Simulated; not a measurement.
# CaZrN2: the cost of one run

Program: an electronic-structure code. Level of theory: DFT PBE, scalar-relativistic, plane waves, PAW. These are calculated values, not measurements.

## 1. Starting point

It takes space group Pm (No. 6, monoclinic). Conventional cell: a = 5.924 Å, b = 3.314 Å, c = 32.288 Å, α = 90.00°, β = 90.00°, γ = 90.00°. Around N (site symmetry m) lie 1 Zr at 2.26 Å and 2 Ca at 2.50 Å. N (site symmetry m) has 2 Zr at 2.26 Å and 1 Ca at 2.50 Å as nearest neighbours. Ca (site symmetry m) has 6 N at 2.50 Å as nearest neighbours. Zr (site symmetry m) is surrounded by 6 N at 2.26 Å. Around N (site symmetry m) lie 3 Zr at 2.26 Å and 3 Ca at 2.50 Å. Only part of the 20 independent sites is listed.

As a file:

```cif
data_structure
_symmetry_space_group_name_H-M 'P 1'
_symmetry_Int_Tables_number 1
_cell_length_a 3.3142
_cell_length_b 5.9242
_cell_length_c 32.2880
_cell_angle_alpha 90.000
_cell_angle_beta 90.000
_cell_angle_gamma 90.000
_cell_volume 633.94
loop_
_atom_site_label
_atom_site_type_symbol
_atom_site_fract_x
_atom_site_fract_y
_atom_site_fract_z
_atom_site_occupancy
N1 N 0.00000 0.63984 0.30971 1
N2 N 0.50000 0.20368 0.31371 1
Ca1 Ca 0.50000 0.84352 0.35377 1
Zr1 Zr 0.00000 0.34352 0.35377 1
N3 N 0.50000 0.48336 0.39384 1
N4 N 0.00000 0.04719 0.39784 1
Ca2 Ca 0.00000 0.68704 0.43790 1
Zr2 Zr 0.50000 0.18704 0.43790 1
N5 N 0.00000 0.32688 0.47797 1
N6 N 0.50000 0.89071 0.48197 1
Ca3 Ca 0.50000 0.53056 0.52203 1
Zr3 Zr 0.00000 0.03056 0.52203 1
N7 N 0.50000 0.17040 0.56210 1
N8 N 0.00000 0.73423 0.56609 1
Ca4 Ca 0.00000 0.37408 0.60616 1
Zr4 Zr 0.50000 0.87408 0.60616 1
N9 N 0.00000 0.01392 0.64623 1
N10 N 0.50000 0.57775 0.65022 1
Ca5 Ca 0.50000 0.21760 0.69029 1
Zr5 Zr 0.00000 0.71760 0.69029 1
```

Slab cut from the bulk at the bulk's listed lattice constants, lower half held.

## 2. Relaxing the atoms

input.yaml

```yaml
crystal:
  lattice:
    - [3.31418093, 0.0, 0.0]
    - [0.0, 5.92421078, 0.0]
    - [0.0, 0.0, 32.288029044]
  atoms:
    - { symbol: "N", position: [0.0, 0.63984397, 0.3097123081] }
    - { symbol: "N", position: [0.5, 0.2036751, 0.3137092775] }
    - { symbol: Ca, position: [0.5, 0.84351907, 0.3537748875] }
    - { symbol: Zr, position: [0.0, 0.34351907, 0.3537748875] }
    - { symbol: "N", position: [0.5, 0.48336304, 0.3938405069] }
    - { symbol: "N", position: [0.0, 0.04719416, 0.3978374762] }
    - { symbol: Ca, position: [0.0, 0.68703813, 0.4379030956] }
    - { symbol: Zr, position: [0.5, 0.18703813, 0.4379030956] }
    - { symbol: "N", position: [0.0, 0.3268821, 0.4779687056] }
    - { symbol: "N", position: [0.5, 0.89071323, 0.481965675] }
    - { symbol: Ca, position: [0.5, 0.5305572, 0.5220312944] }
    - { symbol: Zr, position: [0.0, 0.0305572, 0.5220312944] }
    - { symbol: "N", position: [0.5, 0.17040117, 0.5620969044] }
    - { symbol: "N", position: [0.0, 0.7342323, 0.5660938737] }
    - { symbol: Ca, position: [0.0, 0.37407627, 0.6061594931] }
    - { symbol: Zr, position: [0.5, 0.87407627, 0.6061594931] }
    - { symbol: "N", position: [0.0, 0.01392024, 0.6462251125] }
    - { symbol: "N", position: [0.5, 0.57775137, 0.6502220725] }
    - { symbol: Ca, position: [0.5, 0.21759533, 0.6902876919] }
    - { symbol: Zr, position: [0.0, 0.71759533, 0.6902876919] }
basis:
  ecutwfc: 420.0
  fft_grid_basis: typed
kpoints:
  mp_grid: { grid: [8, 5, 1] }
hamiltonian:
  xc: pbe
  pseudopotentials: { kind: paw }
scf:
  occupations: { method: gaussian, width: 0.05 }
output:
  forces: true
  eigenvalues: true
efield:
  axis: 3
  dipole_correction: true
  ramp_width: 0.04
relax:
  adjacent_minimum: "off"
  f_tol: 0.04
  max_steps: 40
  constraints: [{ sites: [0, 1, 2, 3, 4, 5, 6, 7, 8, 9] }]
```

Command:

```
dft run input.yaml --threads 2 --pin off --max-ram 4423MiB --backend cpu --events-out ev --progress --plain --runs-dir out
```

Q: Estimate wall time and peak memory on 2 threads of Arm Neoverse N1, shared host.

About 15 min, with a peak of 1.5 GiB.
